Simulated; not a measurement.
# H4O2SiTe: rigid scan of one bond length, by script

How does the energy of H4O2SiTe change as one bond is stretched? The task is a rigid scan of one bond length, for H4O2SiTe.

All numbers are computed with an electronic-structure code through its Python package. Level of theory: MP2/def2-SVP.

## (1) The structure

Bond lengths: O1–Si2 1.677 Å, Si2–O3 1.686 Å, Si2–Te4 2.434 Å, O1–H5 1.043 Å, Si2–H6 1.481 Å, O3–H7 1.015 Å, Te4–H8 1.769 Å. Angles: O1–Si2–O3 107.4°, O1–Si2–Te4 110.2°, O1–Si2–H6 110.6°, O3–Si2–Te4 108.1°, O3–Si2–H6 109.7°, Te4–Si2–H6 110.8°, Si2–O1–H5 105.0°, Si2–O3–H7 107.4°, Si2–Te4–H8 89.1°.

The script holds or builds the structure itself.

## (2) The script

File scan_h4o2site.py:

```python
"""Stretching a bond of H4O2SiTe, the rest held rigid."""

import warnings

import dft as az
from ase import Atoms
import matplotlib.pyplot as plt
import numpy as np

SETTINGS = {
    "basis_set": "def2-SVP",
    "level": "mp2",
}

warnings.simplefilter("ignore", az.DeckWarning)

atoms = Atoms(["O", "Si", "O", "Te", "H", "H", "H", "H"], positions=[
    [0.0441, 0.9345, -1.4191],
    [0.3195, 0.2169, 0.0716],
    [1.9644, -0.1424, 0.1617],
    [-0.9211, -1.8708, 0.2402],
    [-0.9728, 1.1676, -1.4227],
    [-0.0517, 1.1394, 1.1693],
    [2.1366, -0.5445, 1.0771],
    [-2.4268, -0.9578, 0.0661],
])
geometry = az.Crystal.molecule_from_ase(atoms)

symbols = [site.symbol for site in geometry.cartesian_sites]
start = np.array([site.position_ang for site in geometry.cartesian_sites])
axis = (start[2] - start[1]) / np.linalg.norm(start[2] - start[1])
moving = [2, 6]
lengths, energies = [1.484, 1.551, 1.619, 1.686, 1.754, 1.821, 1.888, 1.99], []
for length in lengths:
    xyz = start.copy()
    xyz[moving] += (length - np.linalg.norm(start[2] - start[1])) * axis
    point = az.Crystal.molecule()
    for symbol, xyz in zip(symbols, xyz):
        point = point.atom(symbol, xyz.tolist())
    calc = point.calculation().basis(gaussian=SETTINGS["basis_set"]).correlation(SETTINGS["level"])
    report = calc.run(threads=1, backend="cpu").report
    energies.append(report["free_energy_ev"])
    print(f"r = {length:6.3f} A  E = {energies[-1]:.5f} eV  <S^2> = {abs(report['mean_field']['state']['spin_squared']):.3f}")

# quartic fit about the minimum
fit = np.polynomial.Polynomial.fit(lengths, np.array(energies) - min(energies), 4).convert()
roots = [r.real for r in fit.deriv().roots() if abs(r.imag) < 1e-9 and fit.deriv(2)(r.real) > 0]
r_e = min(roots, key=lambda r: abs(r - lengths[int(np.argmin(energies))]))
print(f"minimum of the fit at {r_e:.4f} A, force constant {fit.deriv(2)(r_e):.2f} eV/A^2")
plt.figure(figsize=(4.5, 3))
plt.plot(lengths, np.array(energies) - min(energies), "o-")
plt.xlabel("bond length (A)")
plt.ylabel("E - E(min) (eV)")
plt.tight_layout()
plt.savefig("scan.png", dpi=100)
```

## (3) What the engine is handed

The package turns the script's settings into the engine's input (first run):

```yaml
crystal:
  periodic: [false, false, false]
  atoms:
    - { symbol: O, position_ang: [0.0441, 0.9345, -1.4191] }
    - { symbol: Si, position_ang: [0.3195, 0.2169, 0.0716] }
    - { symbol: O, position_ang: [1.7672441109805255, -0.09933470063548105, 0.15090071396397675] }
    - { symbol: Te, position_ang: [-0.9211, -1.8708, 0.2402] }
    - { symbol: H, position_ang: [-0.9728, 1.1676, -1.4227] }
    - { symbol: H, position_ang: [-0.0517, 1.1394, 1.1693] }
    - { symbol: H, position_ang: [1.9394441109805256, -0.501434700635481, 1.0663007139639766] }
    - { symbol: H, position_ang: [-2.4268, -0.9578, 0.0661] }
basis:
  gaussian:
    orbitals: def2-SVP
correlation:
  method: mp2
```

## (4) The run

Run with:

```bash
python scan_h4o2site.py
```

Log:

```text
r =  1.484 A  E = -19277.00054 eV  <S^2> = 0.000
r =  1.551 A  E = -19277.48378 eV  <S^2> = 0.000
r =  1.619 A  E = -19277.70888 eV  <S^2> = 0.000
r =  1.686 A  E = -19277.74372 eV  <S^2> = 0.000
r =  1.754 A  E = -19277.64483 eV  <S^2> = 0.000
r =  1.821 A  E = -19277.45507 eV  <S^2> = 0.000
r =  1.888 A  E = -19277.20299 eV  <S^2> = 0.000
r =  1.990 A  E = -19276.74679 eV  <S^2> = 0.000
minimum of the fit at 1.6668 A, force constant 32.65 eV/A^2
```

Run time: 9 s. Hardware: 1 thread of AMD EPYC 9R45 (Zen 5), shared host; peak memory 0.28 GiB.

## (5) What changed from run to run

The engine's inputs for some of the other runs:

Run 5, against run 1:

```diff
@@ -6 +6 @@
-    - { symbol: O, position_ang: [1.7672441109805255, -0.09933470063548105, 0.15090071396397675] }
+    - { symbol: O, position_ang: [2.0306476891238825, -0.15687066368910632, 0.16532874143720702] }
@@ -10 +10 @@
-    - { symbol: H, position_ang: [1.9394441109805256, -0.501434700635481, 1.0663007139639766] }
+    - { symbol: H, position_ang: [2.2028476891238826, -0.5589706636891063, 1.0807287414372069] }
```

Run 6, against run 1:

```diff
@@ -6 +6 @@
-    - { symbol: O, position_ang: [1.7672441109805255, -0.09933470063548105, 0.15090071396397675] }
+    - { symbol: O, position_ang: [2.0960107992557524, -0.17114810637278371, 0.1689090297361197] }
@@ -10 +10 @@
-    - { symbol: H, position_ang: [1.9394441109805256, -0.501434700635481, 1.0663007139639766] }
+    - { symbol: H, position_ang: [2.2682107992557525, -0.5732481063727837, 1.0843090297361198] }
```

Run 8, against run 1:

```diff
@@ -6 +6 @@
-    - { symbol: O, position_ang: [1.7672441109805255, -0.09933470063548105, 0.15090071396397675] }
+    - { symbol: O, position_ang: [2.2608819277973353, -0.20716135732116397, 0.1779399061915861] }
@@ -10 +10 @@
-    - { symbol: H, position_ang: [1.9394441109805256, -0.501434700635481, 1.0663007139639766] }
+    - { symbol: H, position_ang: [2.4330819277973355, -0.6092613573211639, 1.093339906191586] }
```

Lines on the test bed's own set-up are left out of the output.

## (6) The runs side by side

From the records of these 8 runs:

```
run  distance (Å)  energy from run 4 (eV)  iterations in all  CPU time (s)
  1          1.48                  0.7432                 15          0.98
  2          1.55                  0.2599                 15          0.98
  3          1.62                  0.0348                 14          0.97
  4          1.69                  0.0000                 14             1
  5          1.75                  0.0989                 14             1
  6          1.82                  0.2886                 15             1
  7          1.89                  0.5407                 15             1
  8          1.99                  0.9969                 14          0.98
```

## (7) Outcome

```
                        quantity     value
bond length at the fit's minimum  1.6668 Å
                   runs compared         8
                 range of energy  0.997 eV
      lowest point, distance (Å)      1.69
```

What this shows: The lowest point, at 1.69, lies inside the range. The ends stand 0.743 and 0.997 eV above it. What to keep in mind:
- The rest of the molecule is held rigid at a force-field or estimated start geometry, and the basis set is modest; single-reference methods fail as a bond breaks.
- def2 sets replace the cores of elements past krypton by effective core potentials.
- The orbitals are restricted, so S² is zero by construction.
